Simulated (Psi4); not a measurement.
# BHandH/2ZaPa-NR run of BeF2 (SMILES [F][Be][F]), part 2 of 2

Psi4 1.11. The steps go on from the part before.

## 3. The doublet cation, same level

bef2.in reads:

```
memory 1600 mb

molecule m {
  1 2
  Be    -0.002860    -0.001640    -0.000220
  F     -0.015000    -0.019520     1.368760
  F      0.017860     0.021150    -1.368540
}

set globals {
  basis 2ZaPa-NR
  reference uks
  scf_type pk
  geom_maxiter 60
  g_convergence gau_loose
}

e = optimize("bhandh")
```

The run is started by

```
psi4 bef2.in bef2.out -n 1
```

bef2.out:

```text
Psi4 1.11 release

gradient() will perform analytic gradient computation.

   => Loading Basis Set <=

    Name: 2ZAPA-NR
    Role: ORBITAL
    Keyword: BASIS

         ---------------------------------------------------------
                                   SCF
                              UKS Reference
                        1 Threads,   1525 MiB Core
         ---------------------------------------------------------

  ==> Geometry <==

    Molecular point group: cs
    Full point group: Cs

    Geometry (in Angstrom), charge = 1, multiplicity = 2:

       Center              X                  Y                   Z               Mass
    ------------   -----------------  -----------------  -----------------  -----------------
         BE           0.003995193946    -0.000266741466     0.000000000000     9.012183065000
         F            0.023416971491     1.368746081322     0.000000000000    18.998403162730
         F           -0.025312152834    -1.368619548429     0.000000000000    18.998403162730

  Running in cs symmetry.

  Rotational constants: A =  94528.51085  B =      0.23676  C =      0.23676 [cm^-1]
  Rotational constants: A = 2833893461.98885  B =   7097.85087  C =   7097.83309 [MHz]
  Nuclear repulsion =   43.489081223985380

  Charge       = 1
  Multiplicity = 2
  Electrons    = 21
  Nalpha       = 11
  Nbeta        = 10

  ==> Algorithm <==

  SCF Algorithm Type is PK.
  DIIS enabled.
  MOM disabled.
  Fractional occupation disabled.
  Guess Type is SAD.
  Energy threshold   = 1.00e-08
  Density threshold  = 1.00e-08
  Integral threshold = 1.00e-12

  ==> Primary Basis <==

  Basis Set: 2ZAPA-NR
    Blend: 2ZAPA-NR
    Number of shells: 24
    Number of basis functions: 54
    Number of Cartesian functions: 57
    Spherical Harmonics?: true
    Max angular momentum: 2

  ==> DFT Potential <==

   => LibXC <=

    Version 7.1.2

   => Composite Functional: BHANDH <=

    BHandH Hyb-GGA Exchange-Correlation Functional

    Defined through Gaussian implementation.

    Deriv               =              1
    GGA                 =           TRUE
    Meta                =          FALSE

    Exchange Hybrid     =           TRUE
    MP2 Hybrid          =          FALSE

   => Exchange Functionals <=

    0.5000   Slater exchange

   => Exact (HF) Exchange <=

    0.5000               HF

   => Correlation Functionals <=

    1.0000   Lee, Yang & Parr

   => LibXC Density Thresholds  <==

    XC_HYB_GGA_XC_BHANDH:  1.00E-15

   => Molecular Quadrature <=

    Radial Scheme          =       TREUTLER
    Pruning Scheme         =           NONE
    Nuclear Scheme         =       TREUTLER

    Blocking Scheme        =         OCTREE
    BS radius alpha        =              1
    Pruning alpha          =              1
    Radial Points          =             75
    Spherical Points       =            302
    Total Points           =          66617
    Total Blocks           =            579
    Max Points             =            255
    Max Functions          =             54
    Weights Tolerance      =       1.00E-15

  ==> Integral Setup <==

  Using in-core PK algorithm.
   Calculation information:
      Number of atoms:                   3
      Number of AO shells:              24
      Number of primitives:             67
      Number of atomic orbitals:        57
      Number of basis functions:        54

      Integral cutoff                 1.00e-12
      Number of threads:                 1

  Performing in-core PK
  Using 2206710 doubles for integral storage.
  We computed 44248 shell quartets total.
  Whereas there are 45150 unique shell quartets.

  ==> DiskJK: Disk-Based J/K Matrices <==

    J tasked:                  Yes
    K tasked:                  Yes
    wK tasked:                  No
    Memory [MiB]:             1047
    Schwarz Cutoff:          1E-12

  Cached 100.0% of DFT collocation blocks in 0.095 [GiB].

  Minimum eigenvalue in the overlap matrix is 2.3082714564E-03.
  Reciprocal condition number of the overlap matrix is 4.3612383033E-04.
    Using symmetric orthogonalization.

  ==> Pre-Iterations <==

  SCF Guess: Superposition of Atomic Densities via on-the-fly atomic UHF (no occupation information).

   -------------------------
    Irrep   Nso     Nmo
   -------------------------
     A'        39      39
     A"        15      15
   -------------------------
    Total      54      54
   -------------------------

  ==> Iterations <==

                        Total Energy        Delta E     RMS |[F,P]|

[... 1 line left out ...]
   @UKS iter   1:  -212.88520088020672   -3.74690e-01   5.89705e-03 DIIS/ADIIS
[... 1 line left out ...]
   @UKS iter   3:  -212.91320498416559   -1.83804e-02   5.45753e-04 DIIS/ADIIS
[... 1 line left out ...]
   @UKS iter   5:  -212.91372274290799   -5.95161e-04   1.34153e-04 DIIS/ADIIS
[... 1 line left out ...]
   @UKS iter   7:  -212.91374773721788   -3.28258e-07   4.39066e-06 DIIS
[... 1 line left out ...]
   @UKS iter   9:  -212.91374776601808   -3.96238e-09   1.63771e-06 DIIS
[... 1 line left out ...]
   @UKS iter  11:  -212.91374777076916   -1.93313e-09   5.50750e-08 DIIS
[... 1 line left out ...]
   @UKS iter  13:  -212.91374777077664   -1.33582e-12   1.14290e-08 DIIS
[... 1 line left out ...]
  Energy and wave function converged.
[... 9 lines left out ...]
   @S^2 Expected:                7.500000000E-01
[... 1 line left out ...]
   @S   Expected:                5.000000000E-01
[... 36 lines left out ...]
    Final Occupation by Irrep:
[... 10 lines left out ...]
    Nuclear Repulsion Energy =             43.4890812239853801
[... 1 line left out ...]
    Two-Electron Energy =                 131.5135207488143863
[... 1 line left out ...]
    Empirical Dispersion Energy =           0.0000000000000000
[... 1 line left out ...]
    Total Energy =                       -212.9137477707776327
[... 24 lines left out ...]
 Dipole Y            :          0.0049706            0.0001357            0.0051063
[... 60 lines left out ...]
    Weights Tolerance      =       1.00E-15
[... 43 lines left out ...]
	Measures of convergence in internal coordinates in au.
[... 6 lines left out ...]
	  Convergence Criteria              o    2.50e-03 *    1.70e-03 *    1.00e-02 *    6.70e-03 *~
[... 113 lines left out ...]
                        Total Energy        Delta E     RMS |[F,P]|
[... 2 lines left out ...]
   @UKS iter   1:  -212.91804186417556   -4.24659e-02   3.66709e-04 DIIS/ADIIS
[... 1 line left out ...]
   @UKS iter   3:  -212.91811628749053   -1.17155e-05   6.57902e-05 DIIS
[... 1 line left out ...]
   @UKS iter   5:  -212.91811856250945   -2.59403e-07   1.98812e-05 DIIS
[... 1 line left out ...]
   @UKS iter   7:  -212.91811880861570   -2.21090e-09   1.33658e-06 DIIS
[... 1 line left out ...]
   @UKS iter   9:  -212.91811881196480   -1.43928e-09   2.03031e-07 DIIS
[... 1 line left out ...]
   @UKS iter  11:  -212.91811881203364   -3.95062e-12   2.77099e-08 DIIS
[... 1 line left out ...]
   @UKS iter  13:  -212.91811881203694   -6.25278e-13   1.29007e-09 DIIS
[... 9 lines left out ...]
   @Spin Contamination Metric:   2.799176061E-02
[... 1 line left out ...]
   @S^2 Observed:                7.779917606E-01
[... 1 line left out ...]
   @S   Observed:                5.000000000E-01
[... 8 lines left out ...]
  @UKS Final Energy:  -212.91811881203694
[... 4 lines left out ...]
    One-Electron Energy =                -374.4433798268506735
[... 1 line left out ...]
    DFT Exchange-Correlation Energy =     -10.9977104022985834
[... 1 line left out ...]
    VV10 Nonlocal Energy =                  0.0000000000000000
[... 24 lines left out ...]
 Dipole X            :          0.0150633           -0.0022465            0.0128168
[... 1 line left out ...]
 Dipole Z            :          0.0000000            0.0000000            0.0000000
[... 82 lines left out ...]
	                                 ==> Convergence Check <==
[... 6 lines left out ...]
	   Step    Total Energy     Delta E     Max Force     RMS Force      Max Disp      RMS Disp
[... 65 lines left out ...]
    Weights Tolerance      =       1.00E-15
[... 37 lines left out ...]
   @UKS iter   0:  -212.90152932093062   -2.12902e+02   1.42937e-03
[... 1 line left out ...]
   @UKS iter   2:  -212.91861260966303   -1.05468e-05   8.28338e-05 DIIS
[... 1 line left out ...]
   @UKS iter   4:  -212.91861559997730   -6.14193e-07   3.04916e-05 DIIS
[... 1 line left out ...]
   @UKS iter   6:  -212.91861622876809   -2.76893e-08   3.62076e-06 DIIS
[... 1 line left out ...]
   @UKS iter   8:  -212.91861625231425   -1.27688e-08   5.35478e-07 DIIS
[... 1 line left out ...]
   @UKS iter  10:  -212.91861625279810   -2.18847e-11   5.00995e-08 DIIS
[... 1 line left out ...]
   @UKS iter  12:  -212.91861625281291   -3.04112e-12   2.96223e-09 DIIS
[... 9 lines left out ...]
   @Spin Contamination Metric:   2.838860718E-02
[... 1 line left out ...]
   @S^2 Observed:                7.783886072E-01
[... 1 line left out ...]
   @S   Observed:                5.000000000E-01
[... 20 lines left out ...]
    Beta Occupied:

       1Ap   -25.572419     2Ap   -25.570060     3Ap    -4.657732
       4Ap    -1.654634     5Ap    -1.648847     6Ap    -0.924245
       7Ap    -0.914017     1App   -0.875154     2App   -0.859569
       8Ap    -0.735157

    Beta Virtual:

       9Ap    -0.614172    10Ap    -0.257392     3App   -0.208207
      11Ap    -0.195802    12Ap    -0.104524    13Ap    -0.085254
      14Ap    -0.080921     4App   -0.079622    15Ap    -0.006988
[... 11 lines of this table left out ...]
      38Ap     3.912604    39Ap     4.012422

    Final Occupation by Irrep:
             Ap   App
    DOCC [     8,    2 ]
    SOCC [     1,    0 ]
    NA   [     9,    2 ]
    NB   [     8,    2 ]

  @UKS Final Energy:  -212.91861625281291

   => Energetics <=

    Nuclear Repulsion Energy =             41.6197786284084685
    One-Electron Energy =                -373.4380617364676027
    Two-Electron Energy =                 129.8912388815375607
    DFT Exchange-Correlation Energy =     -10.9915720262913368
    Empirical Dispersion Energy =           0.0000000000000000
    VV10 Nonlocal Energy =                  0.0000000000000000
    Total Energy =                       -212.9186162528129103

  UHF NO Occupations:
  HONO-2 :    7 Ap 1.9997721
  HONO-1 :    8 Ap 1.9865475
  HONO-0 :    9 Ap 1.0000000
  LUNO+0 :   10 Ap 0.0134525
  LUNO+1 :   11 Ap 0.0002279
  LUNO+2 :    3App 0.0001829
  LUNO+3 :   12 Ap 0.0001710

Computation Completed

Properties will be evaluated at   0.000000,   0.000000,   0.000000 [a0]

Properties computed using the SCF density matrix

 Multipole Moments:

 ------------------------------------------------------------------------------------
     Multipole            Electronic (a.u.)      Nuclear  (a.u.)        Total (a.u.)
 ------------------------------------------------------------------------------------

 L = 1.  Multiply by 2.5417464519 to convert [e a0] to [Debye]
 Dipole X            :          0.0167020           -0.0024730            0.0142290
 Dipole Y            :          0.0129291            0.0002704            0.0131995
 Dipole Z            :          0.0000000            0.0000000            0.0000000
 Magnitude           :                                                    0.0194085

 ------------------------------------------------------------------------------------

	total time  =          3 seconds =       0.05 minutes

         ------------------------------------------------------------
                                   SCF GRAD
         ------------------------------------------------------------

  ==> Geometry <==

    Molecular point group: cs
    Full point group: Cs

    Geometry (in Angstrom), charge = 1, multiplicity = 2:

       Center              X                  Y                   Z               Mass
    ------------   -----------------  -----------------  -----------------  -----------------
         BE           0.004859646007    -0.000531302123     0.000000000000     9.012183065000
         F            0.024305892100     1.430279559747     0.000000000000    18.998403162730
         F           -0.026611139497    -1.430027528460     0.000000000000    18.998403162730

  Nuclear repulsion =   41.619778628408469

   => Molecular Quadrature <=

    Radial Scheme          =       TREUTLER
    Pruning Scheme         =           NONE
    Nuclear Scheme         =       TREUTLER

    Blocking Scheme        =         OCTREE
    BS radius alpha        =              1
    Pruning alpha          =              1
    Radial Points          =             75
    Spherical Points       =            302
    Total Points           =          66636
    Total Blocks           =            578
    Max Points             =            255
    Max Functions          =             54
    Weights Tolerance      =       1.00E-15

  -Total Gradient:
     Atom            X                  Y                   Z
    ------   -----------------  -----------------  -----------------
       1       -0.000091674138     0.000507613304     0.000000000000
       2        0.000018703103    -0.002183453471     0.000000000000
       3        0.000085308658     0.001675703862     0.000000000000

	total time  =          1 seconds =       0.02 minutes

    			-----------------------------------------

    			 OPTKING 3.0: for geometry optimizations

    			        with contributions from

    			-----------------------------------------

	                            ===> Fragment 1 <==

	 Z (Atomic Numbers)          Masses                          Geom
	       4.000000             9.012183          0.00918340 -0.00100402  0.00000000
	       9.000000            18.998403          0.04593148  2.70283665  0.00000000
	       9.000000            18.998403         -0.05028777 -2.70236038  0.00000000

	 - Coordinate -           - BOHR/RAD -       - ANG/DEG -
	 R(1,2)           =         2.704090           1.430943
	 R(1,3)           =         2.702011           1.429843
	 L(2,1,3)         =         3.133171         179.517483
	 l(2,1,3)         =         3.141593         180.000000

	        --- Internal Coordinate Step in ANG or DEG, aJ/ANG or AJ/DEG ---
	-------------------------------------------------------------------------------
	           Coordinate      Previous         Force          Change          New
	           ----------      --------        ------          ------        ------
	               R(1,2)       1.43094        0.01799        0.00323       1.43418
	               R(1,3)       1.42984        0.01382        0.00266       1.43250
	             L(2,1,3)     179.51748       -0.00001       -0.03057     179.48691
	             l(2,1,3)     180.00000        0.00000        0.00000     180.00000
	-------------------------------------------------------------------------------

	                                 ==> Convergence Check <==

	Measures of convergence in internal coordinates in au.

	Criteria marked as inactive (o), active & met (*), and active & unmet ( ).

	----------------------------------------------------------------------------------------------
	   Step    Total Energy     Delta E     Max Force     RMS Force      Max Disp      RMS Disp
	----------------------------------------------------------------------------------------------
	  Convergence Criteria              o    2.50e-03 *    1.70e-03 *    1.00e-02 *    6.70e-03 *
	----------------------------------------------------------------------------------------------
	     3    -212.91861625   -4.97e-04 o    2.18e-03 *    1.38e-03 *    6.11e-03 *    3.97e-03 *  ~
	----------------------------------------------------------------------------------------------

Next Geometry in Ang
	Fragment 1 (Ang)

	   Be   0.0051194170  -0.0007267303   0.0000000000
	    F   0.0242280905   1.4333228531   0.0000000000
	    F  -0.0267931090  -1.4328753937   0.0000000000

    Final optimized geometry and variables:
    Molecular point group: cs
    Full point group: Cs

    Geometry (in Angstrom), charge = 1, multiplicity = 2:

    BE           0.004859646007    -0.000531302123     0.000000000000
    F            0.024305892100     1.430279559747     0.000000000000
    F           -0.026611139497    -1.430027528460     0.000000000000

    Psi4 run time: 0:00:13.14

[set-up sections that repeat, and orbital energies of the middle runs, are left out above]
```

On the terminal:

```text
Optimizer: Optimization complete!
```

Run time: 15 s. Hardware: 1 thread of Intel Xeon Platinum 8488C (Sapphire Rapids), shared host; peak memory 0.35 GiB.

Step by step:

```
step  energy from the first frame kept (eV)  largest force (eV/Å)
   0                                 0.0000                2.1751
   1                                -0.1189                0.6577
   2                                -0.1325                0.1123
```

After the run. Bond lengths: Be1–F2 1.431 Å, Be1–F3 1.430 Å. Angles: F2–Be1–F3 179.5°.

## 4. Summary of results

What follows sums up all 2 parts.

Level: BHandH/2ZaPa-NR.

| quantity | value |
| --- | --- |
| singlet BeF2: total energy at the end | -213.47872 Eh |
| singlet BeF2: dipole moment | 0.02 D |
| singlet BeF2: HOMO energy | -13.84 eV |
| singlet BeF2: LUMO energy | -0.32 eV |
| singlet BeF2: HOMO–LUMO gap | 13.52 eV |
| doublet cation: total energy at the end | -212.91862 Eh |
| doublet cation: HOMO energy (highest over α and β) | -20.00 eV |
| doublet cation: LUMO energy (lowest over α and β) | -16.71 eV |
| doublet cation: ⟨S²⟩ | 0.778 |
| adiabatic ionisation energy (to the doublet cation, no zero-point term) | 15.241 eV |

What this shows: The adiabatic ionisation energy (to the doublet cation, no zero-point term) is 15.24 eV (351 kcal/mol). The optimisation (singlet BeF2) took 2 steps and changed the energy by -0.002 eV. The optimisation (doublet cation) took 3 steps and changed the energy by -0.132 eV.
